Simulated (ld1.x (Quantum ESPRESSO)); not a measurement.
**A PAW potential for promethium, from input to tests**

Do these settings give a usable potential? It is generated, then checked for transferability, scattering, ghosts and hardness.

Method: ld1.x (Quantum ESPRESSO) 7.5, PBE, scalar-relativistic.

### Step 1. The atom and the settings

The settings as typed:

- element: promethium (Pm, Z = 61)
- type: PAW
- frozen core: [Kr] 4d10
- valence charge: 15
- reference configuration: 4f5 5s2 5p6 5d0 6s2 6p0
- partial waves: 5s (bound): rcut 2.55, rcutus 3.00 bohr; 6s (bound): rcut 2.55, rcutus 3.00 bohr; 5p (bound): rcut 2.25, rcutus 2.55 bohr; 6p (bound, empty): rcut 2.25, rcutus 2.55 bohr; 5d (bound, empty): rcut 2.60, rcutus 3.25 bohr; 5d channel at 0.35 Ry: rcut 2.60, rcutus 3.25 bohr; 4f (bound): rcut 1.10, rcutus 1.15 bohr; 4f channel at 0.7 Ry: rcut 1.10, rcutus 1.15 bohr
- local potential: all-electron potential smoothed inside 3.10 bohr (lloc = -1)
- core correction: Bessel-smoothed model core inside 1.05 bohr
- augmentation charge: PSQ, inside the norm-conserving radii

### Step 2. The generation run

File Pm.in:

```
 &input
   title='Pm', zed=61., rel=1, dft='PBE', iswitch=3,
   config='[Xe] 4f5 5d0 6s2 6p0',
   nld=4, rlderiv=3.55, eminld=-5.0, emaxld=5.0, deld=0.02
 /
 &inputp
   pseudotype=3, lpaw=.true., tm=.true., lloc=-1, rcloc=3.10,
   nlcc=.true., new_core_ps=.true., rcore=1.05,
   which_augfun='PSQ', rmatch_augfun_nc=.true.,
   file_pseudopw='Pm.UPF', file_wfcaegen='ae.wfc', file_wfcncgen='nc.wfc', file_beta='beta', file_chi='chi', file_wfcusgen='us.wfc'
 /
8
5S  1  0   2.00   0.00  2.55  3.00  0.0
6S  2  0   2.00   0.00  2.55  3.00  0.0
5P  2  1   6.00   0.00  2.25  2.55  0.0
6P  3  1   0.00   0.00  2.25  2.55  0.0
5D  3  2   0.00   0.00  2.60  3.25  0.0
5D  3  2   0.00   0.35  2.60  3.25  0.0
4F  4  3   5.00   0.00  1.10  1.15  0.0
4F  4  3   0.00   0.70  1.10  1.15  0.0
 &test
   configts(1)='4f5 5s2 5p6 5d0 6s2 6p0'
 /
```

Run with:

```bash
$ ld1.x < Pm.in > Pm.out
```

What the program wrote to Pm.out (without the banner and most projector matrices):

```text
     Program LD1 v.7.5
     --------------------------- All-electron run ----------------------------

     Pm
     scalar relativistic calculation

     atomic number is 61.00
     dft =PBE   lsd =0 sic =0 latt =0  beta=0.20 tr2=1.0E-14
     Exchange-correlation= PBE
                           (   1   4   3   4   0   0   0)
     mesh =1259 r(mesh) = 100.89962 a.u. xmin = -7.00 dx = 0.01250
     1 Ry =  13.60569312 eV, c = 137.03599908

     n l     nl                  e(Ry)          e(Ha)          e(eV)
     1 0     1S 1( 2.00)     -3309.2406     -1654.6203    -45024.5119
     2 0     2S 1( 2.00)      -538.0379      -269.0189     -7320.3782
     2 1     2P 1( 6.00)      -480.4554      -240.2277     -6536.9290
     3 0     3S 1( 2.00)      -117.3281       -58.6640     -1596.3299
     3 1     3P 1( 6.00)       -99.2502       -49.6251     -1350.3677
     4 0     4S 1( 2.00)       -23.3280       -11.6640      -317.3940
     4 1     4P 1( 6.00)       -17.3969        -8.6985      -236.6970
     3 2     3D 1(10.00)       -74.4846       -37.2423     -1013.4152
     5 0     5S 1( 2.00)        -3.0775        -1.5388       -41.8717
     5 1     5P 1( 6.00)        -1.6663        -0.8331       -22.6710
     4 2     4D 1(10.00)        -9.0225        -4.5113      -122.7576
     4 3     4F 1( 5.00)        -0.1582        -0.0791        -2.1523
     5 2     5D 1( 0.00)        -0.1325        -0.0662        -1.8027
     6 0     6S 1( 2.00)        -0.2603        -0.1302        -3.5419
     6 1     6P 1( 0.00)        -0.0897        -0.0448        -1.2198

     final scf error:  4.2E-15 reached in  32 iterations

     Etot =  -20041.139296 Ry,  -10020.569648 Ha, -272673.591101 eV

     Ekin =   21377.325812 Ry,   10688.662906 Ha,  290853.334783 eV
     Encl =  -48731.525912 Ry,  -24365.762956 Ha, -663026.186972 eV
     Eh   =    7770.315099 Ry,    3885.157549 Ha,  105720.522701 eV
     Exc  =    -457.254295 Ry,    -228.627147 Ha,   -6221.261614 eV

     normalization and overlap integrals

     s(1S/1S) =  1.000000  <r> =   0.0232  <r2> =    0.0007  r(max) =   0.0148
     s(2S/2S) =  1.000000  <r> =   0.0990  <r2> =    0.0116  r(max) =   0.0843
     s(2P/2P) =  1.000000  <r> =   0.0871  <r2> =    0.0093  r(max) =   0.0673
     s(3S/3S) =  1.000000  <r> =   0.2605  <r2> =    0.0775  r(max) =   0.2379
     s(3P/3P) =  1.000000  <r> =   0.2588  <r2> =    0.0776  r(max) =   0.2350
     s(4S/4S) =  1.000000  <r> =   0.5929  <r2> =    0.3966  r(max) =   0.5497
     s(4P/4P) =  1.000000  <r> =   0.6278  <r2> =    0.4481  r(max) =   0.5779
     s(3D/3D) =  1.000000  <r> =   0.2362  <r2> =    0.0657  r(max) =   0.1924
     s(5S/5S) =  1.000000  <r> =   1.4405  <r2> =    2.3351  r(max) =   1.2861
     s(5P/5P) =  1.000000  <r> =   1.6938  <r2> =    3.2647  r(max) =   1.4574
     s(4D/4D) =  1.000000  <r> =   0.6882  <r2> =    0.5498  r(max) =   0.6000
     s(4F/4F) =  1.000000  <r> =   1.0687  <r2> =    1.6306  r(max) =   0.6387
     s(5D/5D) =  1.000000  <r> =   3.3295  <r2> =   13.9176  r(max) =   2.2015
     s(6S/6S) =  1.000000  <r> =   4.3769  <r2> =   21.7639  r(max) =   3.7215
     s(6P/6P) =  1.000000  <r> =   6.1009  <r2> =   42.8032  r(max) =   5.0235

     ------------------------ End of All-electron run ------------------------

     --------------------- Generating PAW atomic setup --------------------

      Generating local potential from pseudized AE potential:
      Matching radius rcloc =   3.1000

      Local pseudo, rcloc= 3.124 Estimated cut-off energy=     2.52 Ry

      Computing core charge for nlcc:

       r > 1.05 : true rho core
      Core charge pseudized with two Bessel functions
      Integrated core pseudo-charge :  19.98
      Wfc-us  5S rcutus= 2.972  Estimated cut-off energy=     6.63 Ry
      Wfc-us  6S rcutus= 2.972  Estimated cut-off energy=    13.49 Ry
      Wfc-us  5P rcutus= 2.558  Estimated cut-off energy=    12.95 Ry
      Wfc-us  6P rcutus= 2.558  Estimated cut-off energy=    23.54 Ry
      Wfc-us  5D rcutus= 3.284  Estimated cut-off energy=    10.56 Ry
      Wfc-us  5D rcutus= 3.284  Estimated cut-off energy=    14.09 Ry
      Wfc-us  4F rcutus= 1.149  Estimated cut-off energy=   118.49 Ry
      Wfc-us  4F rcutus= 1.149  Estimated cut-off energy=   124.05 Ry

     Required augmentation: PSQ   radius:    3.250000

     Q pseudized with Bessel functions
     Expected ecutrho=     506.7588 due to l1=  2   l2=  3

     Estimated PAW energy = -568.886062 Ryd

     The PAW screened D coefficients
    -1.17578     1.08921     0.00000     0.00000     0.00000     0.00000
     0.00000     0.00000
     1.08921     0.78234     0.00000     0.00000     0.00000     0.00000
     0.00000     0.00000
     0.00000     0.00000    -0.83133    -0.08519     0.00000     0.00000
     0.00000     0.00000
     0.00000     0.00000    -0.08519    -0.08932     0.00000     0.00000
     0.00000     0.00000
     0.00000     0.00000     0.00000     0.00000    -0.13645    -0.09089
     0.00000     0.00000
     0.00000     0.00000     0.00000     0.00000    -0.09089    -0.05985
     0.00000     0.00000
     0.00000     0.00000     0.00000     0.00000     0.00000     0.00000
    -8.03176    -4.55857
     0.00000     0.00000     0.00000     0.00000     0.00000     0.00000
    -4.55857    -2.67561

     The PAW descreened D coefficients (US)
     0.40931    -0.18122     0.00000     0.00000     0.00000     0.00000
     0.00000     0.00000
    -0.18122    -1.33756     0.00000     0.00000     0.00000     0.00000
     0.00000     0.00000
     0.00000     0.00000    -0.46113    -0.41568     0.00000     0.00000
     0.00000     0.00000
     0.00000     0.00000    -0.41568    -0.39446     0.00000     0.00000
     0.00000     0.00000
     0.00000     0.00000     0.00000     0.00000     0.04547     0.14481
     0.00000     0.00000
     0.00000     0.00000     0.00000     0.00000     0.14481     0.17113
     0.00000     0.00000
     0.00000     0.00000     0.00000     0.00000     0.00000     0.00000
    -5.77113    -3.10770
     0.00000     0.00000     0.00000     0.00000     0.00000     0.00000
    -3.10770    -1.73876

     ------------------- End of pseudopotential generation -------------------

     [... the all-electron block is printed once more ...]


     Computing logarithmic derivative in   3.56226
     Computing logarithmic derivative in   3.56226
     Computing the partial wave expansion
     R is outside the sphere for l=    0 j= 0.00
     R is outside the sphere for l=    0 j= 0.00
     R is outside the sphere for l=    1 j= 0.00
     R is outside the sphere for l=    1 j= 0.00
     R is outside the sphere for l=    2 j= 0.00
     R is outside the sphere for l=    2 j= 0.00
     R is outside the sphere for l=    3 j= 0.00
     R is outside the sphere for l=    3 j= 0.00

     ---------------------- Testing the pseudopotential ----------------------

     Pm
     scalar relativistic calculation

     atomic number is 61.00   valence charge is 15.00
     dft = SLA  PW   PBX  PBC   lsd =0 sic =0 latt =0  beta=0.20 tr2=1.0E-14
     mesh =1259 r(mesh) = 100.89962 xmin = -7.00 dx = 0.01250

     n l     nl             e AE (Ry)        e PS (Ry)    De AE-PS (Ry)
     4 3     4F   1( 5.00)       -0.15819       -0.15828        0.00009
     1 0     5S   1( 2.00)       -3.07751       -3.07759        0.00008
     2 1     5P   1( 6.00)       -1.66629       -1.66635        0.00007
     3 2     5D   1( 0.00)       -0.13249       -0.13253        0.00004
     2 0     6S   1( 2.00)       -0.26032       -0.26035        0.00003
     3 1     6P   1( 0.00)       -0.08965       -0.08968        0.00002

     eps = 2.0E-15  iter =  9

     Etot =  -20041.139296 Ry,  -10020.569648 Ha, -272673.591101 eV
     Etotps =  -568.886071 Ry,    -284.443035 Ha,   -7740.089301 eV

     Ekin =     265.845158 Ry,     132.922579 Ha,    3617.007639 eV
     Encl =    -500.973032 Ry,    -250.486516 Ha,   -6816.085343 eV
     Ehrt =     123.495953 Ry,      61.747976 Ha,    1680.248033 eV
     Ecxc =    -457.254149 Ry,    -228.627074 Ha,   -6221.259630 eV
     (Ecc =     -58.498841 Ry,     -29.249421 Ha,    -795.917281 eV)

     ---------------------- End of pseudopotential test ----------------------
```

Run time: 6 s. Hardware: 1 thread, shared host. This counts the later configuration tests of the new file too.

Partial waves on a coarse radial grid (AE all-electron, PS pseudo):

| r (bohr) | 5d AE | 5d PS |
| --- | --- | --- |
| 0.163 | 0.1460 | 0.0008 |
| 0.325 | -0.0793 | 0.0060 |
| 0.488 | -0.2283 | 0.0197 |
| 0.650 | -0.1826 | 0.0443 |
| 0.813 | -0.0433 | 0.0814 |
| 0.975 | 0.1111 | 0.1298 |
| 1.138 | 0.2488 | 0.1882 |
| 1.300 | 0.3582 | 0.2522 |
| 1.463 | 0.4399 | 0.3185 |
| 1.625 | 0.4966 | 0.3815 |
| 1.788 | 0.5333 | 0.4378 |
| 1.950 | 0.5541 | 0.4835 |
| 2.113 | 0.5632 | 0.5171 |
| 2.275 | 0.5635 | 0.5374 |
| 2.438 | 0.5577 | 0.5457 |
| 2.600 | 0.5477 | 0.5437 |
| 2.763 | 0.5347 | 0.5342 |
| 2.925 | 0.5199 | 0.5202 |
| 3.088 | 0.5039 | 0.5040 |
| 3.250 | 0.4875 | 0.4875 |
| 3.413 | 0.4707 | 0.4707 |
| 3.575 | 0.4539 | 0.4539 |
| 3.738 | 0.4371 | 0.4371 |
| 3.900 | 0.4203 | 0.4203 |
| 4.063 | 0.4036 | 0.4036 |
| 4.225 | 0.3871 | 0.3871 |

[end of part 1 of 2]
